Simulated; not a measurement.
# C2H6AlFSi: molecular dynamics

Purpose: to follow the molecule's vibrations and see whether its bonds hold. The start is relaxed first. Runs: 40 steps of 2 fs at constant energy, with velocities drawn for 500 K; 150 steps of 0.5 fs under a Langevin thermostat at 2000 K. SMILES of the start: F[C]([AlH2])=C[SiH3].

Method: UKS r2SCANh/STO-3G.

## (1) The starting structure

Bond lengths: F1–C2 1.376 Å, C2–Al3 1.988 Å, C2–C4 1.375 Å, C4–Si5 1.846 Å, Al3–H6 1.601 Å, Al3–H7 1.579 Å, C4–H8 1.082 Å, Si5–H9 1.464 Å, Si5–H10 1.504 Å, Si5–H11 1.431 Å. Angles (14 of 15 angles, heavy atoms first): F1–C2–Al3 120.4°, F1–C2–C4 119.2°, Al3–C2–C4 120.3°, C2–C4–Si5 120.5°, C2–Al3–H6 119.9°, C2–Al3–H7 119.6°, C2–C4–H8 119.7°, Si5–C4–H8 119.4°, C4–Si5–H9 111.2°, C4–Si5–H10 107.3°, C4–Si5–H11 109.2°, H6–Al3–H7 120.4°, H9–Si5–H10 107.1°, H9–Si5–H11 112.0°.

Structure file:

```xyz
11

F    -0.7440   -0.1243    1.6525
C    -0.4236    0.4912    0.4641
Al   -0.9709    2.3722    0.1244
C     0.3524   -0.1807   -0.4507
Si    0.7809   -1.9572   -0.1887
H    -0.5227    3.1007   -1.2295
H    -1.7450    3.1735    1.2440
H     0.6085    0.2944   -1.3886
H    -0.4186   -2.7596    0.0592
H     1.6282   -2.0336    1.0514
H     1.5202   -2.4336   -1.3175
```

## (2) Relaxing the start

File input.yaml:

```yaml
crystal:
  periodic: [false, false, false]
  atoms:
    - { symbol: F, position_ang: [-0.744, -0.1243, 1.6525] }
    - { symbol: C, position_ang: [-0.4236, 0.4912, 0.4641] }
    - { symbol: Al, position_ang: [-0.9709, 2.3722, 0.1244] }
    - { symbol: C, position_ang: [0.3524, -0.1807, -0.4507] }
    - { symbol: Si, position_ang: [0.7809, -1.9572, -0.1887] }
    - { symbol: H, position_ang: [-0.5227, 3.1007, -1.2295] }
    - { symbol: H, position_ang: [-1.745, 3.1735, 1.244] }
    - { symbol: H, position_ang: [0.6085, 0.2944, -1.3886] }
    - { symbol: H, position_ang: [-0.4186, -2.7596, 0.0592] }
    - { symbol: H, position_ang: [1.6282, -2.0336, 1.0514] }
    - { symbol: H, position_ang: [1.5202, -2.4336, -1.3175] }
magnetization:
  spin_polarized: true
basis:
  gaussian: { orbitals: STO-3G }
hamiltonian:
  xc: r2scanh
relax:
  f_tol: 0.02
  max_steps: 40
```

The run is started by

```bash
$ dft run input.yaml --threads 1 --pin off --max-ram 2048MiB --backend cpu --events-out ev --progress --plain --runs-dir out
```

The log of the run, cut to the lines that bear on the results:

```text
Warning: RAYON_NUM_THREADS=1 ignored (pool sized by the plan → 1); use --threads N
[...]
Functional definition: r2SCANh
[...]
537 factors; integrals over basis functions are off by at most 2.1e-5 eV
[...]
mean field -19122.92128691 eV, -702.7543953123 hartree, gradient 3.4e-5 eV, S^2 0.000000; 0 other end points of the search recorded, 0 dependent functions left out
[...]
reference -19122.92129415 eV, -702.7543955785 hartree; 27, 27 occupied and 12, 12 virtual orbitals, 537 factors
relax step   1: F+E_penalty+E_count = -19122.92128691 eV  Δ(F+E_penalty+E_count) = +0.000e0 eV  max|allowed force component| = 1.720e0 eV/Å  Δτ_max = 0.0000 Å  (27 SCF iters, accepted)
[...]
relax step   5: F+E_penalty+E_count = -19123.28452136 eV  Δ(F+E_penalty+E_count) = -3.991e-3 eV  max|allowed force component| = 7.440e-2 eV/Å  Δτ_max = 0.0470 Å  (30 SCF iters, accepted)
[...]
relax step   6: F+E_penalty+E_count = -19123.28583025 eV  Δ(F+E_penalty+E_count) = -1.309e-3 eV  max|allowed force component| = 1.962e-2 eV/Å  Δτ_max = 0.0150 Å  (26 SCF iters, accepted)
537 factors; integrals over basis functions are off by at most 2.0e-5 eV
[...]
mean field -19123.28583025 eV, -702.7677920330 hartree, gradient 1.8e-5 eV, S^2 0.000000; 1 other end points of the search recorded, 0 dependent functions left out
[...]
reference -19123.28583739 eV, -702.7677922953 hartree; 27, 27 occupied and 12, 12 virtual orbitals, 537 factors
Total energy: -19123.28583739 eV, -702.7677922953 hartree
Atom 0 at    -0.757032    -0.073637     1.600700 Å, force    -0.008134     0.001641     0.010766 eV/Å
Atom 1 at    -0.408622     0.563264     0.422287 Å, force     0.007990    -0.019358     0.002491 eV/Å
Atom 2 at    -0.938172     2.387902     0.150917 Å, force     0.010658    -0.018453    -0.003424 eV/Å
Atom 3 at     0.299296    -0.174099    -0.469085 Å, force    -0.008136     0.019617     0.007540 eV/Å
Atom 4 at     0.784412    -1.935528    -0.152975 Å, force     0.004219    -0.006497    -0.008527 eV/Å
Atom 5 at    -0.542665     3.028619    -1.141616 Å, force     0.002090     0.004446    -0.007686 eV/Å
Atom 6 at    -1.712215     3.101465     1.214758 Å, force    -0.001337     0.007671    -0.005433 eV/Å
Atom 7 at     0.588244     0.305609    -1.408012 Å, force    -0.009382     0.007426     0.007030 eV/Å
Atom 8 at    -0.382257    -2.762874     0.049033 Å, force     0.001892     0.000324    -0.003291 eV/Å
Atom 9 at     1.608029    -2.039851     1.028996 Å, force     0.002109     0.001402    -0.002355 eV/Å
Atom 10 at     1.526384    -2.457870    -1.274402 Å, force    -0.001968     0.001782     0.002890 eV/Å
Dipole moment:    -0.045676     0.234767    -0.080923 e Å
```

Run time: 46 s. Hardware: 1 thread of Intel Xeon Platinum 8259CL at 2.50GHz (Skylake/Cascade Lake), shared host; peak memory 0.24 GiB.

The steps of the relaxation:

```csv
step,energy from step 1 (eV),largest force component (eV/Å)
1,0.0000,1.7202
2,-0.2624,0.8610
3,-0.3247,0.8011
4,-0.3592,0.1408
5,-0.3632,0.0744
6,-0.3645,0.0196
```

Step 1 is the start.

After: Bond lengths: F1–C2 1.384 Å, C2–Al3 1.919 Å, C2–C4 1.356 Å, C4–Si5 1.854 Å, Al3–H6 1.496 Å, Al3–H7 1.497 Å, C4–H8 1.093 Å, Si5–H9 1.444 Å, Si5–H10 1.444 Å, Si5–H11 1.443 Å. Angles (14 of 15 angles, heavy atoms first): F1–C2–Al3 119.2°, F1–C2–C4 116.2°, Al3–C2–C4 124.6°, C2–C4–Si5 122.8°, C2–Al3–H6 117.2°, C2–Al3–H7 119.7°, C2–C4–H8 117.6°, Si5–C4–H8 119.6°, C4–Si5–H9 110.9°, C4–Si5–H10 110.9°, C4–Si5–H11 110.2°, H6–Al3–H7 123.1°, H9–Si5–H10 107.7°, H9–Si5–H11 108.5°.

## (3) Run 1

40 steps of 2 fs at constant energy, with velocities drawn for 500 K, from the relaxed start.

File input.yaml:

```yaml
crystal:
  periodic: [false, false, false]
  atoms:
    - { symbol: F, position_ang: [-0.757032, -0.073637, 1.6007] }
    - { symbol: C, position_ang: [-0.408622, 0.563264, 0.422287] }
    - { symbol: Al, position_ang: [-0.938172, 2.387902, 0.150917] }
    - { symbol: C, position_ang: [0.299296, -0.174099, -0.469085] }
    - { symbol: Si, position_ang: [0.784412, -1.935528, -0.152975] }
    - { symbol: H, position_ang: [-0.542665, 3.028619, -1.141616] }
    - { symbol: H, position_ang: [-1.712215, 3.101465, 1.214758] }
    - { symbol: H, position_ang: [0.588244, 0.305609, -1.408012] }
    - { symbol: H, position_ang: [-0.382257, -2.762874, 0.049033] }
    - { symbol: H, position_ang: [1.608029, -2.039851, 1.028996] }
    - { symbol: H, position_ang: [1.526384, -2.45787, -1.274402] }
magnetization:
  spin_polarized: true
basis:
  gaussian: { orbitals: STO-3G }
hamiltonian:
  xc: r2scanh
md:
  timestep: 2.0
  n_steps: 40
  ensemble: nve
  temperature: 500.0
  initial_velocities: maxwell_boltzmann
  seed: 424163
```

The run is started by

```bash
$ dft run input.yaml --threads 1 --pin off --max-ram 2048MiB --backend cpu --events-out ev --progress --plain --runs-dir out
```

The log of the run, cut to the lines that bear on the results:

```text
Warning: RAYON_NUM_THREADS=1 ignored (pool sized by the plan → 1); use --threads N
[...]
[... 1 set-up line as earlier in the session ...]
[...]
540 factors; integrals over basis functions are off by at most 1.3e-5 eV
[...]
mean field -19123.28584795 eV, -702.7677926833 hartree, gradient 3.1e-5 eV, S^2 0.000000; 0 other end points of the search recorded, 0 dependent functions left out
[...]
reference -19123.28585509 eV, -702.7677929458 hartree; 27, 27 occupied and 12, 12 virtual orbitals, 540 factors
md step     0: t =     0.00 fs  T =   500.0 K  F+E_penalty+E_count = -19123.28584795 eV  E_kin = 0.581670 eV  conserved = -19122.70417795 eV  (26 SCF iters)
[...]
md step    10: t =    20.00 fs  T =   378.2 K  F+E_penalty+E_count = -19123.13772226 eV  E_kin = 0.439981 eV  conserved = -19122.69774085 eV  (30 SCF iters)
[...]
Atom 1 at    -0.412534     0.566223     0.463896 Å, force     0.542605    -0.070058    -0.353257 eV/Å
Atom 2 at    -0.939636     2.354993     0.124880 Å, force    -1.117468     2.321470    -0.004827 eV/Å
Atom 3 at     0.299309    -0.129953    -0.469841 Å, force     0.298508    -0.938917     1.448231 eV/Å
Atom 4 at     0.773046    -1.940951    -0.176487 Å, force     0.342915    -0.160244    -0.125778 eV/Å
Atom 5 at    -0.472639     3.129563    -1.122797 Å, force    -0.019710    -0.801620     0.633938 eV/Å
Atom 6 at    -1.930627     3.184416     1.023226 Å, force     0.939374    -1.072355    -0.604892 eV/Å
Atom 7 at     0.715047     0.395375    -1.336436 Å, force    -0.391980    -0.056421    -0.066655 eV/Å
Atom 8 at    -0.402735    -2.793420    -0.196187 Å, force     0.110382     0.203874    -0.163919 eV/Å
Atom 9 at     1.478230    -2.322597     1.047744 Å, force    -0.351041     0.691901    -0.127597 eV/Å
Atom 10 at     1.701581    -2.360709    -1.205888 Å, force    -0.312362     0.046640    -0.129048 eV/Å
Dipole moment:     0.005256     0.144647    -0.044517 e Å
```

It took 4.7 min on 1 thread of Intel Xeon Platinum 8259CL at 2.50GHz (Skylake/Cascade Lake), shared host; peak memory 0.22 GiB.

## (4) The trajectory

The trajectory, every 3 steps (energies from step 0):

| time (fs) | T (K) | potential energy change (meV/atom) | total energy change (meV/atom) |
| --- | --- | --- | --- |
| 0.0 | 500 | 0.0 | 0.00 |
| 6.0 | 183 | 35.2 | 1.59 |
| 12.0 | 177 | 35.3 | 1.15 |
| 18.0 | 377 | 14.3 | 1.35 |
| 24.0 | 212 | 32.5 | 2.02 |
| 30.0 | 162 | 38.0 | 2.26 |
| 36.0 | 289 | 24.6 | 2.28 |
| 42.0 | 257 | 28.0 | 2.38 |
| 48.0 | 152 | 39.6 | 2.77 |
| 54.0 | 230 | 30.9 | 2.39 |
| 60.0 | 319 | 21.0 | 1.81 |
| 66.0 | 149 | 39.3 | 2.14 |
| 72.0 | 271 | 25.5 | 1.28 |
| 78.0 | 338 | 18.4 | 1.27 |
| 80.0 | 257 | 28.0 | 2.30 |

time (fs), T (K) and a bar:
```
      0.0        500 ##############################
      4.0        268 ##############
      6.0        183 #########
     10.0         54 
     14.0        275 ###############
     18.0        377 ######################
     20.0        378 ######################
     24.0        212 ###########
     28.0        152 #######
     32.0        234 ############
     34.0        260 ##############
     38.0        354 ####################
     42.0        257 ##############
     46.0        219 ###########
     48.0        152 #######
     52.0        224 ###########
     56.0        304 #################
     60.0        319 ##################
     62.0        263 ##############
     66.0        149 ######
     70.0        207 ##########
     74.0        300 #################
     76.0        363 #####################
     80.0        257 ##############
```

## (5) Positions and forces

Extended XYZ, with forces in eV/Å:

```xyz
11
time_fs=10.0 T=54 dE=0.5562
F    -0.758   -0.070    1.642    0.148   -0.138   -1.263
C    -0.390    0.504    0.418   -0.642    2.071    0.152
Al   -0.958    2.421    0.142    1.236   -2.251   -0.272
C     0.307   -0.204   -0.513   -0.043    0.176    2.179
Si    0.790   -1.952   -0.150   -0.247    0.549   -0.960
H    -0.587    3.213   -1.029    0.429    0.033   -0.976
H    -1.684    3.190    1.097   -1.095    0.616    1.570
H     0.808    0.398   -1.258   -0.214   -0.033   -0.886
H    -0.449   -2.692   -0.082    0.216   -0.260    0.374
H     1.595   -2.017    1.061   -0.137   -0.306   -0.310
H     1.462   -2.351   -1.366    0.351   -0.457    0.392
11
time_fs=20.0 T=378 dE=0.1481
F    -0.752   -0.068    1.626    0.146    0.572   -0.820
C    -0.409    0.573    0.423    0.294   -0.655    0.161
Al   -0.961    2.425    0.142    0.409   -0.885    0.047
C     0.328   -0.192   -0.444   -0.487    0.381    0.214
Si    0.788   -1.958   -0.176    0.528   -1.188    1.052
H    -0.492    3.092   -1.111   -0.054    0.041   -0.011
H    -1.777    3.051    1.212   -0.171    0.217    0.103
H     0.614    0.221   -1.410   -0.030    0.426   -0.071
H    -0.366   -2.811    0.043   -0.018    0.208   -0.327
H     1.578   -2.199    1.025   -0.196    0.474   -0.118
H     1.631   -2.558   -1.195   -0.422    0.409   -0.229
11
time_fs=30.0 T=162 dE=0.4179
F    -0.743   -0.045    1.581   -0.560   -0.189    2.018
C    -0.414    0.613    0.444    0.527   -0.805   -0.281
Al   -0.956    2.405    0.148   -0.726    0.589    0.228
C     0.327   -0.152   -0.390   -0.282   -0.961   -1.848
Si    0.793   -1.985   -0.178   -0.160    0.759    0.556
H    -0.444    2.968   -1.184   -0.418    0.047    0.809
H    -1.900    2.968    1.266    0.906   -0.137   -1.198
H     0.351    0.233   -1.411    0.817    0.227   -0.168
H    -0.366   -2.849   -0.038    0.049    0.216   -0.083
H     1.540   -2.097    1.059    0.011   -0.120   -0.176
H     1.597   -2.527   -1.263   -0.163    0.374    0.144
11
time_fs=40.0 T=322 dE=0.2231
F    -0.756   -0.028    1.616   -0.083   -0.235    0.176
C    -0.378    0.592    0.442    0.175   -0.447   -0.216
Al   -0.955    2.379    0.152   -0.776    1.521   -0.040
C     0.305   -0.166   -0.461    0.326   -0.074    0.436
Si    0.791   -1.984   -0.164   -0.622    1.926   -1.132
H    -0.529    3.094   -1.117    0.024   -0.362    0.336
H    -1.917    3.161    1.092    0.766   -0.825   -0.514
H     0.676    0.366   -1.360   -0.302   -0.467    0.301
H    -0.410   -2.780   -0.175    0.057   -0.225    0.313
H     1.553   -2.076    1.050    0.098   -0.336    0.102
H     1.530   -2.281   -1.363    0.337   -0.474    0.239
11
time_fs=50.0 T=185 dE=0.3835
F    -0.772   -0.022    1.661    0.606    0.056   -1.808
C    -0.340    0.549    0.433   -1.001    0.731    0.853
Al   -0.960    2.375    0.145    0.680   -0.758   -0.102
C     0.304   -0.206   -0.498    0.764    0.746    1.172
Si    0.775   -1.934   -0.176    0.469   -1.484   -0.368
H    -0.506    3.089   -1.053    0.336    0.175   -0.702
H    -1.849    3.108    1.044   -0.579    0.126    0.744
H     0.872    0.298   -1.303   -0.961   -0.020    0.092
H    -0.357   -2.819   -0.097   -0.223    0.019   -0.174
H     1.543   -2.260    0.987    0.084    0.500    0.578
H     1.650   -2.363   -1.235   -0.175   -0.090   -0.284
11
time_fs=60.0 T=319 dE=0.2307
F    -0.764   -0.018    1.636    0.006   -0.625    0.906
C    -0.363    0.551    0.467   -0.187    0.997   -0.944
Al   -0.954    2.371    0.134    1.139   -1.782   -0.318
C     0.331   -0.195   -0.430   -0.480    1.307   -1.091
Si    0.776   -1.930   -0.194    0.147   -1.227    0.768
H    -0.401    2.972   -1.085    0.062    0.557   -0.542
H    -1.832    2.867    1.150   -1.077    0.969    0.954
H     0.499    0.313   -1.401    0.230   -0.344    0.576
H    -0.385   -2.785   -0.120   -0.115    0.069   -0.014
H     1.437   -2.041    1.088    0.080   -0.128   -0.095
H     1.615   -2.506   -1.208    0.194    0.206   -0.199
11
time_fs=70.0 T=207 dE=0.3556
F    -0.751   -0.035    1.636    0.062    0.183    0.433
C    -0.406    0.605    0.462    0.454   -1.596    0.443
Al   -0.936    2.345    0.128   -0.802    1.696   -0.112
C     0.326   -0.124   -0.408   -0.277   -1.191   -1.596
Si    0.784   -1.961   -0.192   -0.680    1.972    0.538
H    -0.426    3.056   -1.121   -0.234   -0.270    0.534
H    -1.902    2.916    1.157    0.355    0.078   -0.485
H     0.357    0.294   -1.427    0.666    0.132    0.271
H    -0.466   -2.689   -0.175    0.220   -0.263    0.066
H     1.394   -1.925    1.124    0.139   -0.720   -0.245
H     1.631   -2.441   -1.256    0.098   -0.021    0.153
11
time_fs=80.0 T=257 dE=0.3084
F    -0.736   -0.052    1.660   -0.041   -0.164   -0.506
C    -0.412    0.566    0.464    0.543   -0.070   -0.353
Al   -0.940    2.355    0.125   -1.117    2.321   -0.005
C     0.299   -0.130   -0.470    0.298   -0.939    1.448
Si    0.773   -1.941   -0.176    0.343   -0.160   -0.126
H    -0.473    3.130   -1.123   -0.020   -0.802    0.634
H    -1.931    3.184    1.023    0.939   -1.072   -0.605
H     0.715    0.395   -1.336   -0.392   -0.056   -0.067
H    -0.403   -2.793   -0.196    0.110    0.204   -0.164
H     1.478   -2.323    1.048   -0.351    0.692   -0.128
H     1.702   -2.361   -1.206   -0.312    0.047   -0.129
```

Reading of run 1. The temperature starts at 500 K and averages 254 K in the second half, where it ranges from 119 to 374 K; a mean near half the start is what vibrations about a minimum give, since they share energy equally between motion and strain. The total energy strays from its start by at most 3.34 meV/atom, 12 % of the mean kinetic energy, which is poor: the step of 2 fs is too long for the fastest motion. The bonding pattern survives the run.

## (6) Run 2

150 steps of 0.5 fs under a Langevin thermostat at 2000 K, starting from the last frame of an earlier run, with new velocities.

File input.yaml:

```yaml
crystal:
  periodic: [false, false, false]
  atoms:
    - { symbol: F, position_ang: [-0.735862, -0.051716, 1.660354] }
    - { symbol: C, position_ang: [-0.412534, 0.566223, 0.463896] }
    - { symbol: Al, position_ang: [-0.939636, 2.354993, 0.12488] }
    - { symbol: C, position_ang: [0.299309, -0.129953, -0.469841] }
    - { symbol: Si, position_ang: [0.773046, -1.940951, -0.176487] }
    - { symbol: H, position_ang: [-0.472639, 3.129563, -1.122797] }
    - { symbol: H, position_ang: [-1.930627, 3.184416, 1.023226] }
    - { symbol: H, position_ang: [0.715047, 0.395375, -1.336436] }
    - { symbol: H, position_ang: [-0.402735, -2.79342, -0.196187] }
    - { symbol: H, position_ang: [1.47823, -2.322597, 1.047744] }
    - { symbol: H, position_ang: [1.701581, -2.360709, -1.205888] }
magnetization:
  spin_polarized: true
basis:
  gaussian: { orbitals: STO-3G }
hamiltonian:
  xc: r2scanh
md:
  timestep: 0.5
  n_steps: 150
  ensemble: nvt_langevin
  temperature: 2000.0
  initial_velocities: maxwell_boltzmann
  seed: 589704
  friction: 0.005
```

The run is started by

```bash
$ dft run input.yaml --threads 1 --pin off --max-ram 2048MiB --backend cpu --events-out ev --progress --plain --runs-dir out
```

The log of the run, cut to the lines that bear on the results:

```text
Warning: RAYON_NUM_THREADS=1 ignored (pool sized by the plan → 1); use --threads N
[...]
[... 1 set-up line as earlier in the session ...]
[...]
538 factors; integrals over basis functions are off by at most 1.2e-5 eV
[...]
mean field -19122.97746013 eV, -702.7564596400 hartree, gradient 5.4e-6 eV, S^2 0.000000; 0 other end points of the search recorded, 0 dependent functions left out
[...]
reference -19122.97746726 eV, -702.7564599022 hartree; 27, 27 occupied and 12, 12 virtual orbitals, 538 factors
md step     0: t =     0.00 fs  T =  1818.2 K  F+E_penalty+E_count = -19122.97746013 eV  E_kin = 2.585200 eV  (27 SCF iters)
[...]
md step    18: t =     9.00 fs  T =  1168.6 K  F+E_penalty+E_count = -19121.92555560 eV  E_kin = 1.661566 eV  (32 SCF iters)
[...]
md step    36: t =    18.00 fs  T =  1061.3 K  F+E_penalty+E_count = -19121.85015212 eV  E_kin = 1.508984 eV  (31 SCF iters)
[...]
md step    54: t =    27.00 fs  T =  1286.9 K  F+E_penalty+E_count = -19122.20020688 eV  E_kin = 1.829833 eV  (32 SCF iters)
[...]
md step    72: t =    36.00 fs  T =  1124.5 K  F+E_penalty+E_count = -19121.96038732 eV  E_kin = 1.598887 eV  (30 SCF iters)
md step    73: t =    36.50 fs  T =  1139.6 K  F+E_penalty+E_count = -19121.90933577 eV  E_kin = 1.620308 eV  (30 SCF iters)
md step    74: t =    37.00 fs  T =  1135.2 K  F+E_penalty+E_count = -19121.85841156 eV  E_kin = 1.614079 eV  (30 SCF iters)
```

## (7) The output, continued: dynamics from the last frame of an earlier run

The log, continued, cut to the lines that bear on the results:

```text
md step    75: t =    37.50 fs  T =  1113.0 K  F+E_penalty+E_count = -19121.80980133 eV  E_kin = 1.582572 eV  (31 SCF iters)
[...]
md step    94: t =    47.00 fs  T =  1217.2 K  F+E_penalty+E_count = -19121.92689129 eV  E_kin = 1.730708 eV  (30 SCF iters)
[...]
md step   113: t =    56.50 fs  T =  1561.1 K  F+E_penalty+E_count = -19122.14628820 eV  E_kin = 2.219598 eV  (31 SCF iters)
[...]
md step   132: t =    66.00 fs  T =   920.3 K  F+E_penalty+E_count = -19121.57643367 eV  E_kin = 1.308492 eV  (33 SCF iters)
[...]
md step   149: t =    74.50 fs  T =  1331.5 K  F+E_penalty+E_count = -19122.30209407 eV  E_kin = 1.893236 eV  (32 SCF iters)
[...]
md step   150: t =    75.00 fs  T =  1364.3 K  F+E_penalty+E_count = -19122.34231348 eV  E_kin = 1.939832 eV  (28 SCF iters)
Total energy: -19122.34232059 eV, -702.7331186926 hartree
[...]
Atom 1 at    -0.487749     0.591652     0.489476 Å, force    -3.102686    -0.500040     0.441907 eV/Å
Atom 2 at    -1.352321     2.231057    -0.110890 Å, force     0.860362     1.511773     0.503377 eV/Å
Atom 3 at     0.589055     0.185059    -0.210382 Å, force     0.864777    -2.018574     0.616786 eV/Å
Atom 4 at     1.531981    -1.546231    -0.286949 Å, force    -1.569614     2.466521     2.154722 eV/Å
Atom 5 at    -0.324009     3.381217    -0.076596 Å, force    -0.646221    -0.592602    -0.270802 eV/Å
Atom 6 at    -2.792356     2.624231    -0.512472 Å, force     0.799270    -0.824198     0.252557 eV/Å
Atom 7 at     1.075117     1.069103    -0.607511 Å, force     0.678649    -0.037712    -0.881998 eV/Å
Atom 8 at     0.622250    -2.699691    -0.273672 Å, force     0.476985     0.520044     0.514424 eV/Å
Atom 9 at     2.579113    -1.401811     0.753495 Å, force    -0.789904    -0.751850    -0.422656 eV/Å
Atom 10 at     2.196691    -1.597860    -1.484390 Å, force     1.053756    -0.067600    -1.968382 eV/Å
Dipole moment:    -0.092294    -0.041748    -0.119097 e Å
```

It took 16 min on 1 thread of Intel Xeon Platinum 8259CL at 2.50GHz (Skylake/Cascade Lake), shared host; peak memory 0.23 GiB.

[end of part 1 of 2]
